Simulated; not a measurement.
# Be3Fe: a trial structure relaxed, part 2 of 2

Aim: relax Be3Fe from this start, Ni3Sb type (Pmmn, No. 59), and see where it ends.

DFT PBE, scalar-relativistic, plane waves, PAW. Earlier steps stand in the parts before.

## (4) The relaxation

input.yaml reads:

```yaml
crystal:
  lattice:
    - [3.5799877109, 0.0, 0.0]
    - [0.0, 4.363579652, 0.0]
    - [0.0, 0.0, 4.2123061774]
  atoms:
    - { symbol: Be, position: [0.0, 0.2461618239, 0.1482441365] }
    - { symbol: Be, position: [0.0, 0.7538381761, 0.1482441365] }
    - { symbol: Be, position: [0.5, 0.7461618239, 0.8517558635] }
    - { symbol: Be, position: [0.5, 0.2538381761, 0.8517558635] }
    - { symbol: Be, position: [0.5, 0.0, 0.3138637304] }
    - { symbol: Be, position: [0.0, 0.5, 0.6861362696] }
    - { symbol: Fe, position: [0.0, 0.0, 0.6214787023] }
    - { symbol: Fe, position: [0.5, 0.5, 0.3785212977] }
basis:
  ecutwfc: 420
kpoints:
  mp_grid: { grid: [10, 8, 10] }
hamiltonian:
  xc: pbe
scf:
  occupations: { method: gaussian, width: 0.1 }
output:
  forces: true
  stress: true
  eigenvalues: true
relax:
  adjacent_minimum: "off"
  f_tol: 0.01
  max_steps: 80
  cell: { stress_tol: 0.05 }
```

Started as:

```sh
> dft run input.yaml --threads 1 --pin off --max-ram 2560MiB --backend cpu --events-out ev --progress --plain --runs-dir out
```

What it wrote, shortened:

```text
Warning: RAYON_NUM_THREADS=1 ignored (pool sized by the plan → 1); use --threads N
[...]
Pseudopotentials: kind: paw
Pseudopotential: Be, paw, valence charge 2, recommended cutoff 420 eV (normal), Be.paw
Pseudopotential: Fe, paw, valence charge 16, recommended cutoff 420 eV (normal), Fe.paw
Functional definition: PBE
[...]
Crystal: 8 atoms, lattice volume = 65.803 Å³
Basis set: ecut = 420 eV, 1263 PW (Γ), exchange–correlation on 48×60×60 points (8 copies of the dense FFT grid, shifted against one another)
Bands: 30, of which v1, the nominal top of the filled ones, is band 22 counted from 1 (21 counted from 0)
Symmetry: 8 space group operations
Space group: Pmmn (ITA 59), of the structure as read, at distance tolerance 4.0e-5 Å
k-points: 180 of 800
[...]
SCF iter   1: F=—  HF=-9519.198715 eV  |F-HF|=—  |Δ(HF+E_count)|=         —  Δρ=8.20e-3  dr2=1.66e-2  ethr=1.77e-3  ⟨swp⟩=6.4  Hψ=25525  notcnv=0  defer=4
[...]
  F+E_penalty+E_count = -9519.19426162 eV   max|allowed force component| = 1.636e-3 eV/Å   (the final SCF, on the basis selected at the relaxed cell)
  cell:  # Å, volume = 65.7357 Å³
    - [3.5791561547061708, -1.3128819938132541e-33, 3.612517152126488e-19]
    - [-1.6002471562229143e-33, 4.367066409929455, -8.32648926815175e-34]
    - [4.250581159687932e-19, -8.03783246266967e-34, 4.205627441644487]
  atoms:
    - { symbol: Be, position: [-3.7771913511276176e-20, 0.2465044453239654, 0.14882243272497392] }
    - { symbol: Be, position: [-3.7771913511276224e-20, 0.7534955546760348, 0.14882243272497392] }
    - { symbol: Be, position: [0.5, 0.7465044453239654, 0.8511775672750261] }
    - { symbol: Be, position: [0.5, 0.2534955546760347, 0.8511775672750261] }
    - { symbol: Be, position: [0.5, 3.1058278378984694e-21, 0.3144196998036373] }
    - { symbol: Be, position: [3.631361804247023e-20, 0.5000000000000001, 0.6855803001963626] }
    - { symbol: Fe, position: [-6.516529095559359e-20, 3.1058278378984005e-21, 0.6224763971016598] }
    - { symbol: Fe, position: [0.5, 0.5000000000000001, 0.3775236028983402] }
```

Run time: 85 s. Hardware: 1 thread of Arm Neoverse V1, shared host; peak memory 0.55 GiB.

Step by step:

| step | E - E(step 1) (eV/cell) | largest force component (eV/Å) | pressure (GPa) | volume (Å³) |
| --- | --- | --- | --- | --- |
| 1 | 0.0000 | 0.0412 | -0.20 | 65.80 |
| 2 | -0.0005 | 0.0184 | -0.06 | 65.76 |
| 3 | -0.0006 | 0.0016 | 0.01 | 65.74 |
| 4 | -0.0006 | 0.0016 | 0.01 | 65.74 |

Step 1 is the start. Step 4 repeats the geometry before it on a plane-wave basis chosen anew for that cell, so its energy need not be comparable with the rows above.

|  | before | after | change |
| --- | --- | --- | --- |
| a (Å) | 3.580 | 3.579 | 0.0 % |
| b (Å) | 4.364 | 4.367 | +0.1 % |
| c (Å) | 4.212 | 4.206 | -0.2 % |
| volume (Å³/atom) | 8.23 | 8.22 | -0.1 % |
| shortest distance (Å) | 2.148 | 2.153 | +0.2 % |
| space group (0.01 Å) | Pmmn | Pmmn | same |

The run keeps the 8 symmetry operations of the start, so it could not have lowered the symmetry.

## (5) Changing settings: mp_grid.grid [5, 4, 5], mp_grid.shift [0.5, 0.5, 0.5]

Changes to input.yaml since step 4:

```diff
@@ -17,3 +17,3 @@
 kpoints:
-  mp_grid: { grid: [10, 8, 10] }
+  mp_grid: { grid: [5, 4, 5], shift: [0.5, 0.5, 0.5] }
 hamiltonian:
@@ -24,4 +24,4 @@
   forces: true
+  eigenvalues: true
   stress: true
-  eigenvalues: true
 relax:
```

Started as:

```sh
> dft run input.yaml --threads 1 --pin off --max-ram 2560MiB --backend cpu --events-out ev --progress --plain --runs-dir out
```

What it wrote, shortened:

```text
Warning: RAYON_NUM_THREADS=1 ignored (pool sized by the plan → 1); use --threads N
[...]
[... 4 set-up lines as earlier in the session ...]
[...]
Crystal: 8 atoms, lattice volume = 65.803 Å³
Basis set: ecut = 420 eV, 1263 PW (Γ), exchange–correlation on 48×60×60 points (8 copies of the dense FFT grid, shifted against one another)
Bands: 30, of which v1, the nominal top of the filled ones, is band 22 counted from 1 (21 counted from 0)
[... 2 set-up lines as earlier in the session ...]
k-points: 18 of 100
[...]
SCF iter   1: F=—  HF=-9519.196027 eV  |F-HF|=—  |Δ(HF+E_count)|=         —  Δρ=8.17e-3  dr2=1.70e-2  ethr=1.77e-3  ⟨swp⟩=6.3  Hψ=2524  notcnv=0
[...]
  cell:  # Å, volume = 65.7439 Å³
    - [3.579619938353439, 1.408946529945931e-33, 3.0029832691961045e-19]
    - [1.7173384115562983e-33, 4.366270721309571, 6.065977533243365e-34]
    - [3.533387820564209e-19, 5.855686540187084e-34, 4.206373722466049]
  atoms:
    - { symbol: Be, position: [-5.43336947417643e-20, 0.24664317641873976, 0.14907599720381812] }
    - { symbol: Be, position: [-5.433369474176431e-20, 0.7533568235812604, 0.14907599720381812] }
    - { symbol: Be, position: [0.5000000000000001, 0.7466431764187398, 0.850924002796182] }
    - { symbol: Be, position: [0.5000000000000001, 0.2533568235812603, 0.850924002796182] }
    - { symbol: Be, position: [0.5000000000000001, -1.242331135159371e-20, 0.3142902781787704] }
    - { symbol: Be, position: [2.786033370504619e-20, 0.5000000000000001, 0.6857097218212297] }
    - { symbol: Fe, position: [-6.465298144106459e-20, -1.2423311351593888e-20, 0.6224685535313791] }
    - { symbol: Fe, position: [0.5000000000000001, 0.5000000000000001, 0.3775314464686211] }
```

It took 9.9 s on 1 thread of Arm Neoverse V1, shared host; peak memory 0.33 GiB.

```
    run     ending  energy change  pressure (GPa)  gap (eV)  force (eV/Å)  cycles   time
 step 4  converged              0             0.0      0.00          0.00       -   85 s
variant  converged  +0.3 meV/atom             0.0      0.20          0.00       -  9.9 s
```

Changing the k-point mesh moves the energy by +0.3 meV/atom, and a gap of 0.20 eV opens on the mesh. Sampling errors of the energy have no fixed sign. A gap read on a mesh depends on which points the mesh holds, and a coarse mesh shifts the density too. Cost: 9.9 s against 85 s.

## (6) Results

The summary covers parts 1 to 2. Changes of volume or cell count from the first structure of part 1.

Formation energies count from the elements, computed with the same settings in runs not shown here.

```
                          quantity                                                                      value
                              cell  a = 3.579 Å, b = 4.367 Å, c = 4.206 Å, α = 90.00°, β = 90.00°, γ = 90.00°
                       space group                                                              Pmmn (No. 59)
                            volume                                                               8.22 Å³/atom
                   gap on the mesh                                                               none (metal)
formation energy from the elements                                                             -0.204 eV/atom
```

**Reading.** The space group stayed Pmmn, and from the first guess the volume went from 8.29 to 8.22 Å³/atom. With -0.20 eV/atom it lies under the elements, which doesn't yet make it stable against other compounds of them. A spin-polarised run here lost its starting moments, which speaks against magnetism, though one start doesn't rule it out.
